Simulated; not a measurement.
# RePt2: one candidate structure, part 3 of 3

Where does RePt2 go from the start given, cubic Laves (C15) type (Fd-3m, No. 227)?

DFT r2SCAN, scalar-relativistic, plane waves, PAW.

## 4. Relaxing cell and atoms

File input.yaml:

```yaml
crystal:
  lattice:
    - [0.0, 3.6089391545, 3.6089391545]
    - [3.6089391545, 0.0, 3.6089391545]
    - [3.6089391545, 3.6089391545, 0.0]
  atoms:
    - { symbol: Re, position: [0.5, 0.5, 0.5] }
    - { symbol: Re, position: [0.75, 0.75, 0.75] }
    - { symbol: Pt, position: [0.125, 0.125, 0.125] }
    - { symbol: Pt, position: [0.625, 0.125, 0.125] }
    - { symbol: Pt, position: [0.125, 0.125, 0.625] }
    - { symbol: Pt, position: [0.125, 0.625, 0.125] }
basis:
  ecutwfc: 500
kpoints:
  mp_grid: { grid: [10, 10, 10] }
hamiltonian:
  xc: r2scan
scf:
  occupations: { method: gaussian, width: 0.1 }
output:
  forces: true
  stress: true
  eigenvalues: true
relax:
  adjacent_minimum: "off"
  f_tol: 0.01
  max_steps: 80
  cell: { stress_tol: 0.05 }
```

The run is started by

```console
$ dft run input.yaml --threads 1 --pin off --max-ram 2560MiB --backend cpu --events-out ev --progress --plain --runs-dir out
```

The program printed:

```text
Warning: RAYON_NUM_THREADS=1 ignored (pool sized by the plan → 1); use --threads N
Engine: dft, x86_64-unknown-linux-gnu
Pseudopotentials: kind: paw
Pseudopotential: Re, paw, valence charge 15, recommended cutoff 500 eV (meta_gga), Re.paw
Pseudopotential: Pt, paw, valence charge 18, recommended cutoff 500 eV (meta_gga), Pt.paw
Functional definition: r2SCAN
  parameter k0 = 0.174
  parameter k1 = 0.065
  parameter a1 = 4.9479
  exchange = r2scan_x(k0 = k0, k1 = k1, a1 = a1)
  correlation = r2scan_c
Crystal: 6 atoms, lattice volume = 94.009 Å³
Basis set: ecut = 500 eV, 2421 PW (Γ), exchange–correlation on 160×160×160 points (64 copies of the dense FFT grid, shifted against one another)
Bands: 62, of which v1, the nominal top of the filled ones, is band 51 counted from 1 (50 counted from 0)
Symmetry: 48 space group operations
Space group: Fd-3m (ITA 227), of the structure as read, at distance tolerance 4.5e-5 Å
k-points: 47 of 1000
Non-local potential: Re, projectors of the file, l = 0: 3, l = 1: 2, l = 2: 2, l = 3: 1
Non-local potential: Pt, projectors of the file, l = 0: 3, l = 1: 2, l = 2: 2, l = 3: 1
PAW form: soft (Blöchl's): semilocal exchange-correlation on the pseudo side does not see the compensation charge
PAW frozen core: Re, regenerated for the run's functional (the file was generated under x = pbe(κ = 0.804, μ = 0.2195149727645171), c = pbe(β = 0.06672455060314922))
PAW frozen core: Pt, regenerated for the run's functional (the file was generated under x = pbe(κ = 0.804, μ = 0.2195149727645171), c = pbe(β = 0.06672455060314922))
PAW one-centre angular grid: Re, 590 points (default); XC on 160 Gauss nodes
PAW one-centre angular grid: Pt, 590 points (default); XC on 160 Gauss nodes
Initial density: superposition of atomic densities (neutral atoms: chi_scale 0, normalization atom), corrected by the library's trained network
Initial wavefunctions: pseudopotential atomic-orbital guess
Functional: x = r2scan, c = r2scan; τ floored in thin density (d = 2e-4 eV/Å³)
SCF iter   1: F=—  HF=-71905.064065 eV  |F-HF|=—  |Δ(HF+E_count)|=         —  Δρ=1.87e-2  dr2=5.52e-1  dr2_τ=1.80e-1  ethr=1.77e-3  ⟨swp⟩=5.9  Hψ=10144  notcnv=0  defer=2
preconditioner: auto → Kerker (q_TF=auto, 2.766 Å⁻¹)  [metal: Δε(μ)=0.014 eV  Ē_g=7.323 eV  σ=0.100 eV  W_gap=0.08  n_scr=26 (ndim 8)  ℏωp=28.1 eV  f_vac=0.000  D(μ)=6.36/eV (n_scr^D=64)]
SCF iter   2: F=—  HF=-71905.047842 eV  |F-HF|=—  |Δ(HF+E_count)|=   1.62e-2  Δρ=6.60e-3  dr2=2.80e-2  dr2_τ=4.02e-2  ethr=5.41e-4  ⟨swp⟩=2.0  Hψ=3732  notcnv=0  defer=162
SCF iter   3: F=—  HF=-71905.054752 eV  |F-HF|=—  |Δ(HF+E_count)|=   6.91e-3  Δρ=3.93e-3  dr2=6.48e-3  dr2_τ=6.94e-4  ethr=2.75e-5  ⟨swp⟩=2.0  Hψ=3400  notcnv=0  defer=162
SCF iter   4: F=—  HF=-71905.058255 eV  |F-HF|=—  |Δ(HF+E_count)|=   3.50e-3  Δρ=9.09e-4  dr2=5.06e-4  dr2_τ=1.12e-4  ethr=6.35e-6  ⟨swp⟩=2.0  Hψ=3985  notcnv=0  defer=162
SCF iter   5: F=—  HF=-71905.058489 eV  |F-HF|=—  |Δ(HF+E_count)|=   2.33e-4  Δρ=1.87e-4  dr2=2.49e-5  dr2_τ=1.60e-6  ethr=4.96e-7  ⟨swp⟩=2.0  Hψ=4048  notcnv=0  defer=162
SCF iter   6: F=—  HF=-71905.058508 eV  |F-HF|=—  |Δ(HF+E_count)|=   1.93e-5  Δρ=3.05e-5  dr2=9.03e-7  dr2_τ=7.50e-8  ethr=2.44e-8  ⟨swp⟩=2.0  Hψ=4165  notcnv=0  defer=162
SCF iter   7: F=—  HF=-71905.058508 eV  |F-HF|=—  |Δ(HF+E_count)|=   3.47e-7  Δρ=7.81e-6  dr2=1.19e-7  dr2_τ=8.01e-9  ethr=9.80e-11  ⟨swp⟩=9.1  Hψ=12059  notcnv=0
SCF iter   8: F=-71905.058508 eV  HF=-71905.058508 eV  |F-HF|=4.66e-10  |Δ(HF+E_count)|=   4.53e-9  Δρ=1.29e-6  dr2=8.15e-10  dr2_τ=2.63e-10  ethr=9.80e-11  ⟨swp⟩=3.5  Hψ=7850  notcnv=0
SCF 1 converged in 8 iterations: F = -71905.058508 eV  dr2 = 8.15e-10
relax step   1: F+E_penalty+E_count = -71905.05850820 eV  Δ(F+E_penalty+E_count) = +0.000e0 eV  max|allowed force component| = 2.891e-18 eV/Å  Δτ_max = 0.0000 Å  P = -0.290 GPa  Ω = 94.009 Å³  (8 SCF iters, dr2 threshold 1.00e-7 eV, accepted)
Crystal: 6 atoms, lattice volume = 93.746 Å³
Initial density: handed on by an earlier stage of this run
Initial wavefunctions: those handed on with the density
iter 1 solved again at ethr=1.25e-6 eV; its pass at ethr=3.10e-3 eV (dr2=1.28e-3 eV) is discarded
SCF iter   1: F=—  HF=-71905.057058 eV  |F-HF|=—  |Δ(HF+E_count)|=         —  Δρ=7.08e-4  dr2=1.25e-3  dr2_τ=1.63e-3  ethr=1.25e-6  ⟨swp⟩=2.9  Hψ=11281  notcnv=0
preconditioner: auto → Kerker (q_TF=auto, 2.767 Å⁻¹)  [metal: Δε(μ)=0.010 eV  Ē_g=7.269 eV  σ=0.100 eV  W_gap=0.06  n_scr=26 (ndim 8)  ℏωp=28.2 eV  f_vac=0.000  D(μ)=6.40/eV (n_scr^D=64)]
SCF iter   2: F=—  HF=-71905.058422 eV  |F-HF|=—  |Δ(HF+E_count)|=   1.36e-3  Δρ=3.17e-4  dr2=1.05e-4  dr2_τ=1.06e-4  ethr=1.23e-6  ⟨swp⟩=2.4  Hψ=4266  notcnv=0
SCF iter   3: F=—  HF=-71905.058422 eV  |F-HF|=—  |Δ(HF+E_count)|=   5.17e-7  Δρ=1.29e-4  dr2=1.37e-5  dr2_τ=9.62e-7  ethr=1.03e-7  ⟨swp⟩=1.0  Hψ=2916  notcnv=0
SCF iter   4: F=—  HF=-71905.058422 eV  |F-HF|=—  |Δ(HF+E_count)|=   1.27e-7  Δρ=6.02e-5  dr2=5.02e-6  dr2_τ=6.96e-7  ethr=1.34e-8  ⟨swp⟩=2.0  Hψ=5026  notcnv=0
SCF iter   5: F=—  HF=-71905.058421 eV  |F-HF|=—  |Δ(HF+E_count)|=   6.59e-7  Δρ=2.34e-5  dr2=8.17e-7  dr2_τ=5.75e-8  ethr=4.92e-9  ⟨swp⟩=1.0  Hψ=2914  notcnv=0
SCF iter   6: F=-71905.058421 eV  HF=-71905.058421 eV  |F-HF|=3.59e-9  |Δ(HF+E_count)|=   1.22e-7  Δρ=3.88e-6  dr2=1.27e-8  dr2_τ=1.55e-9  ethr=2.06e-10  ⟨swp⟩=4.2  Hψ=9092  notcnv=0
SCF 2 converged in 6 iterations: F = -71905.058421 eV  dr2 = 1.27e-8
relax step   2: F+E_penalty+E_count = -71905.05842132 eV  Δ(F+E_penalty+E_count) = +8.688e-5 eV  max|allowed force component| = 8.095e-18 eV/Å  Δτ_max = 0.0000 Å  P = +0.546 GPa  Ω = 93.746 Å³  energy of the carried Pulay correction = +1.208e-4 eV  (6 SCF iters, dr2 threshold 2.10e-7 eV, rejected (line search))
Crystal: 6 atoms, lattice volume = 93.918 Å³
iter 1 solved again at ethr=5.33e-7 eV; its pass at ethr=3.10e-3 eV (dr2=5.44e-4 eV) is discarded
SCF iter   1: F=—  HF=-71905.058042 eV  |F-HF|=—  |Δ(HF+E_count)|=         —  Δρ=4.65e-4  dr2=5.37e-4  dr2_τ=6.95e-4  ethr=5.33e-7  ⟨swp⟩=2.9  Hψ=11273  notcnv=0
preconditioner: auto → Kerker (q_TF=auto, 2.766 Å⁻¹)  [metal: Δε(μ)=0.012 eV  Ē_g=7.257 eV  σ=0.100 eV  W_gap=0.07  n_scr=26 (ndim 8)  ℏωp=28.2 eV  f_vac=0.000  D(μ)=6.39/eV (n_scr^D=64)]
SCF iter   2: F=—  HF=-71905.058631 eV  |F-HF|=—  |Δ(HF+E_count)|=   5.89e-4  Δρ=2.07e-4  dr2=4.47e-5  dr2_τ=4.55e-5  ethr=5.27e-7  ⟨swp⟩=2.4  Hψ=4341  notcnv=0
SCF iter   3: F=—  HF=-71905.058633 eV  |F-HF|=—  |Δ(HF+E_count)|=   1.69e-6  Δρ=8.36e-5  dr2=5.80e-6  dr2_τ=4.14e-7  ethr=4.39e-8  ⟨swp⟩=1.0  Hψ=2916  notcnv=0
SCF iter   4: F=—  HF=-71905.058634 eV  |F-HF|=—  |Δ(HF+E_count)|=   7.90e-7  Δρ=3.85e-5  dr2=1.99e-6  dr2_τ=3.01e-7  ethr=5.68e-9  ⟨swp⟩=2.0  Hψ=5026  notcnv=0
SCF iter   5: F=—  HF=-71905.058633 eV  |F-HF|=—  |Δ(HF+E_count)|=   2.71e-7  Δρ=1.55e-5  dr2=3.50e-7  dr2_τ=2.43e-8  ethr=1.95e-9  ⟨swp⟩=1.0  Hψ=2914  notcnv=0
SCF iter   6: F=—  HF=-71905.058633 eV  |F-HF|=—  |Δ(HF+E_count)|=   5.42e-8  Δρ=2.59e-6  dr2=5.24e-9  dr2_τ=5.80e-10  ethr=3.44e-10  ⟨swp⟩=2.0  Hψ=4035  notcnv=0
SCF iter   7: F=—  HF=-71905.058633 eV  |F-HF|=—  |Δ(HF+E_count)|=   1.22e-9  Δρ=1.01e-6  dr2=1.34e-9  dr2_τ=1.02e-10  ethr=5.14e-12  ⟨swp⟩=2.0  Hψ=4176  notcnv=0
SCF iter   8: F=—  HF=-71905.058633 eV  |F-HF|=—  |Δ(HF+E_count)|=  2.04e-10  Δρ=3.15e-7  dr2=1.05e-10  dr2_τ=7.85e-12  ethr=1.31e-12  ⟨swp⟩=2.7  Hψ=4081  notcnv=0
SCF iter   9: F=-71905.058633 eV  HF=-71905.058633 eV  |F-HF|=2.91e-11  |Δ(HF+E_count)|=    0.00e0  Δρ=3.95e-8  dr2=1.33e-12  dr2_τ=1.23e-13  ethr=1.00e-12  ⟨swp⟩=4.0  Hψ=9067  notcnv=0
SCF 3 converged in 9 iterations: F = -71905.058633 eV  dr2 = 1.33e-12
relax step   3: F+E_penalty+E_count = -71905.05863320 eV  Δ(F+E_penalty+E_count) = -1.250e-4 eV  max|allowed force component| = 1.966e-17 eV/Å  Δτ_max = 0.0000 Å  P = -0.001 GPa  Ω = 93.918 Å³  energy of the carried Pulay correction = +4.196e-5 eV  (9 SCF iters, accepted)
Initial wavefunctions: pseudopotential atomic-orbital guess (no wavefunctions were taken with the density)
iter 1 solved again at ethr=5.11e-8 eV; its pass at ethr=3.10e-3 eV (dr2=5.21e-5 eV) is discarded
SCF iter   1: F=—  HF=-71905.058593 eV  |F-HF|=—  |Δ(HF+E_count)|=         —  Δρ=2.99e-6  dr2=1.78e-9  dr2_τ=1.12e-8  ethr=5.11e-8  ⟨swp⟩=4.1  Hψ=17669  notcnv=0
eigensolver tolerance schedule: the retry pair's looser diagonalisation over-reported the residual by 29371.15 of it (diagonalisation noise at 0.94 of the residual, at the tolerance the schedule requests for it); recorded, not acted on — ethr = c·dr2/N_el stays at c = 1.0e-1
preconditioner: auto → Kerker (q_TF=auto, 2.766 Å⁻¹)  [metal: Δε(μ)=0.011 eV  Ē_g=7.256 eV  σ=0.100 eV  W_gap=0.06  n_scr=26 (ndim 8)  ℏωp=28.2 eV  f_vac=0.000  D(μ)=6.40/eV (n_scr^D=64)]
SCF iter   2: F=—  HF=-71905.058593 eV  |F-HF|=—  |Δ(HF+E_count)|=   3.85e-7  Δρ=1.41e-6  dr2=5.66e-10  dr2_τ=3.82e-10  ethr=1.74e-12  ⟨swp⟩=3.1  Hψ=6907  notcnv=0
SCF iter   3: F=—  HF=-71905.058593 eV  |F-HF|=—  |Δ(HF+E_count)|=  2.04e-10  Δρ=7.14e-7  dr2=1.09e-10  dr2_τ=7.49e-11  ethr=1.00e-12  ⟨swp⟩=1.0  Hψ=2917  notcnv=0
SCF iter   4: F=-71905.058593 eV  HF=-71905.058593 eV  |F-HF|=1.46e-11  |Δ(HF+E_count)|=  5.82e-11  Δρ=2.25e-7  dr2=6.12e-12  dr2_τ=1.73e-11  ethr=1.00e-12  ⟨swp⟩=4.6  Hψ=9563  notcnv=0
SCF 4 converged in 4 iterations: F = -71905.058593 eV  dr2 = 6.12e-12
relax step   4: F+E_penalty+E_count = -71905.05859278 eV  Δ(F+E_penalty+E_count) = +4.042e-5 eV  max|allowed force component| = 2.197e-17 eV/Å  Δτ_max = 0.0000 Å  P = -0.001 GPa  Ω = 93.918 Å³  stress off target by 1.43e-3 GPa  SCF on the basis re-selected at this cell (its energy is not comparable with the rows above)  (4 SCF iters)
basis re-selected at this cell: Δ(F+E_penalty+E_count) = +4.042e-5 eV, ΔP = -0.000 GPa vs the last step (what re-selecting the basis moved, of the pressure what is left beyond the Pulay correction that the steps carried, after the strain that the cell walked since its last selection, with what the two solves' SCF thresholds leave and, on support functions, any second-order correction that the steps lacked; it is no measure of the basis error at this ecutwfc). This SCF's stress stands 1.43e-3 GPa from its target on what of the cell is left free (relax.cell.stress_tol is 5.00e-2 GPa) and its largest allowed force component is 2.20e-17 eV/Å (relax.f_tol is 1.00e-2 eV/Å): within both
SCF converged after 4 iterations
Free energy (F): -71905.058593 eV
Harris-Foulkes:  -71905.058593 eV  (|F-HF|=1.46e-11)
Internal energy: -71905.026584 eV  (E = F + TS)
E sigma→0 (E₀):  -71905.042588 eV
Entropy (-TS):   -0.032009 eV (-5.335 meV/atom)
Fermi energy:    22.856172 eV
--- Per-component energies (eV) ---
  E_band       = -888.265306
  E_kinetic    = 3625.983368
  E_local      = -8291.174407  (includes V_loc(G=0)·N_el)
  E_nonlocal   = 909.304351
  E_hartree    = 3124.161623
  E_xc         = -1770.590615
  E_vxc        = -2027.768537  (∫ρ·V_xc dr)
  E_paw        = -55298.634476  (= ΣΔE_a)
  E_vpaw       = -1475.068316  (= ΣTr[D̂ρ^β])
  E_aug_tail   = 0.000540  (compensation charges beyond the density's cutoff)
  E_vtau       = 122.134419  (kinetic-family band-sum trace: ∫τ·v_τ [+ j·A + Jᵃ·Aᵃ] dr)
  E_ewald      = -14202.209247
  E_core_change = -1.867719  (= ΣΔE_core)
  E_smearing   = -0.032009  (= −TS)
  E_closure    = 0.000000  (closes the sum)
  Σ components = -71905.058593   (vs F -71905.058593, Δ=0.00e0)
--- Forces (eV/Å), atoms counted from 1 ---
  atom   1  Re     0.00000000     0.00000000     0.00000000
  atom   2  Re    -0.00000000    -0.00000000    -0.00000000
  atom   3  Pt     0.00000000    -0.00000000     0.00000000
  atom   4  Pt     0.00000000    -0.00000000     0.00000000
  atom   5  Pt     0.00000000    -0.00000000     0.00000000
  atom   6  Pt     0.00000000    -0.00000000    -0.00000000
  max |Σ_I F_I| component: 3.47e-18 eV/Å
--- Stress (GPa, compression-positive) ---
       -0.001426      -0.000000       0.000000
        0.000000      -0.001426       0.000000
        0.000000       0.000000      -0.001426
  P = ⅓ Tr σ = -0.0014 GPa (-0.014 kbar)
--- Band table (eV; the first three rows and the last of 47) ---
  k-point 0: bands = ["-78.4935", "-78.4116", "-78.4116", "-78.4116", "-59.8750", "-59.8603", "-32.9349", "-32.3415", "-32.3415", "-32.3415", "-32.1306", "-32.1306", "-31.7937", "-31.7937", "-31.7937", "-31.7800", "-31.7800", "-31.7800", "-21.0907", "-21.0907", "-21.0907", "-20.9890", "-20.9890", "-20.9890", "11.4806", "13.6637", "14.8957", "14.8957", "14.8957", "16.4129", "16.4129", "16.5140", "16.5140", "16.5140", "19.4979", "19.4979", "19.8530", "19.8530", "19.8530", "20.2963", "20.2963", "20.3570", "20.3570", "20.3570", "20.6172", "20.6172", "20.6172", "22.3484", "22.3484", "22.3484", "23.1237", "23.7787", "23.7787", "23.7787", "23.9960", "23.9960", "27.4698", "27.4698", "27.4698", "27.9760", "28.1571", "31.0079"]
  k-point 1: bands = ["-78.4920", "-78.4131", "-78.4116", "-78.4116", "-59.8747", "-59.8606", "-32.9193", "-32.3390", "-32.3345", "-32.3345", "-32.1271", "-32.1271", "-31.8136", "-31.7992", "-31.7992", "-31.7856", "-31.7856", "-31.7800", "-21.0913", "-21.0913", "-21.0895", "-20.9905", "-20.9883", "-20.9883", "11.6034", "13.7557", "14.9347", "14.9630", "14.9630", "16.4249", "16.4544", "16.4544", "16.5582", "16.5582", "19.3635", "19.3635", "19.6678", "19.8793", "19.8793", "20.0517", "20.0517", "20.2712", "20.3971", "20.3971", "20.6055", "20.8359", "20.8359", "21.8766", "22.3437", "22.3437", "23.5309", "23.5968", "23.5968", "23.7786", "23.9210", "23.9210", "26.6786", "27.5303", "27.5303", "28.0450", "28.3811", "31.0319"]
  k-point 2: bands = ["-78.4878", "-78.4173", "-78.4116", "-78.4116", "-59.8740", "-59.8613", "-32.8762", "-32.3309", "-32.3162", "-32.3162", "-32.1152", "-32.1152", "-31.8696", "-31.8278", "-31.8278", "-31.7886", "-31.7886", "-31.7800", "-21.0928", "-21.0928", "-21.0870", "-20.9938", "-20.9866", "-20.9866", "11.9531", "14.0110", "15.0528", "15.1458", "15.1458", "16.2061", "16.5529", "16.5529", "16.7221", "16.7221", "19.0869", "19.1253", "19.1253", "19.4389", "19.4389", "20.1021", "20.1021", "20.1327", "20.4535", "20.4535", "20.5751", "21.0614", "21.1263", "21.1263", "22.2148", "22.2148", "23.2787", "23.2787", "23.7739", "23.7739", "23.7784", "24.1364", "25.4804", "27.4944", "27.4944", "27.9961", "28.8774", "30.4365"]
  k-point 46: bands = ["-78.4526", "-78.4526", "-78.4116", "-78.4116", "-59.8677", "-59.8677", "-32.5292", "-32.5292", "-32.1730", "-32.1730", "-32.0610", "-32.0610", "-32.0103", "-32.0103", "-31.8848", "-31.8848", "-31.8334", "-31.8334", "-21.1061", "-21.1061", "-21.0400", "-21.0400", "-20.9744", "-20.9744", "14.7391", "14.7391", "15.7970", "15.7970", "16.4750", "16.4750", "16.6561", "16.6561", "17.1588", "17.1588", "17.5840", "17.5840", "18.2508", "18.2508", "18.4100", "18.4100", "19.1035", "19.1035", "19.7039", "19.7039", "21.1682", "21.1682", "21.4957", "21.4957", "22.0429", "22.0429", "22.8219", "22.8219", "23.2203", "23.2203", "23.7065", "23.7065", "23.8356", "23.8356", "28.5442", "28.5442", "29.8726", "29.8726"]
--- Relaxed structure (3 steps of the walk, 2 accepted, 1 SCFs on fresh bases) ---
  F+E_penalty+E_count = -71905.05859278 eV   max|allowed force component| = 2.197e-17 eV/Å   (the final SCF, on the basis selected at the relaxed cell)
  cell:  # Å, volume = 93.9176 Å³
    - [2.5476860164477947e-35, 3.6077710551468116, 3.6077710551468116]
    - [3.6077710551468116, 1.6559959106910668e-34, 3.6077710551468116]
    - [3.6077710551468116, 3.6077710551468116, 2.5476860164477946e-34]
  atoms:
    - { symbol: Re, position: [0.49999999999999994, 0.49999999999999994, 0.49999999999999994] }
    - { symbol: Re, position: [0.7499999999999999, 0.7499999999999999, 0.7499999999999999] }
    - { symbol: Pt, position: [0.12499999999999999, 0.12499999999999999, 0.12499999999999999] }
    - { symbol: Pt, position: [0.6249999999999999, 0.125, 0.125] }
    - { symbol: Pt, position: [0.12499999999999999, 0.12499999999999999, 0.6249999999999999] }
    - { symbol: Pt, position: [0.125, 0.6249999999999999, 0.125] }
```

Wall time 56 s (1 thread of Intel Xeon 6975P-C (Granite Rapids), shared host); peak memory 0.85 GiB.

The steps of the relaxation:

| step | E - E(step 1) (eV/cell) | largest force component (eV/Å) | pressure (GPa) | volume (Å³) |
| --- | --- | --- | --- | --- |
| 1 | 0.0000 | 0.0000 | -0.29 | 94.01 |
| 2 | 0.0001 | 0.0000 | 0.55 | 93.75 |
| 3 | -0.0001 | 0.0000 | 0.00 | 93.92 |
| 4 | -0.0001 | 0.0000 | 0.00 | 93.92 |

Step 1 is the start. Step 4 repeats the geometry before it on a plane-wave basis chosen anew for that cell, so its energy need not be comparable with the rows above. Step 2 was tried and not accepted.

Lengths and angles in the start's conventional setting:

|  | before | after | change |
| --- | --- | --- | --- |
| a (Å) | 7.218 | 7.216 | 0.0 % |
| b (Å) | 7.218 | 7.216 | 0.0 % |
| c (Å) | 7.218 | 7.216 | 0.0 % |
| volume (Å³/atom) | 15.67 | 15.65 | -0.1 % |
| shortest distance (Å) | 2.552 | 2.551 | 0.0 % |
| space group (0.01 Å) | Fd-3m | Fd-3m | same |

Forces and stress were held to the start's 48 operations: a distortion of lower symmetry was not tested.

## 5. Results

What follows sums up all 3 parts. Changes of volume or cell count from the first structure of part 1.

Formation energies count from the elements, computed with the same settings in runs not shown here.

| quantity | value |
| --- | --- |
| cell (conventional) | a = 7.216 Å, b = 7.216 Å, c = 7.216 Å, α = 90.00°, β = 90.00°, γ = 90.00° |
| space group | Fd-3m (No. 227) |
| volume | 15.65 Å³/atom |
| gap on the mesh | none (metal) |
| formation energy from the elements | +0.624 eV/atom |

The space group stayed Fd-3m, and from the first guess the volume went from 15.06 to 15.65 Å³/atom. The formation energy of +0.62 eV/atom is positive, so the elements lie lower than this structure; another structure of the compound can lie lower. Spin-orbit coupling is left out for Pt, Re.
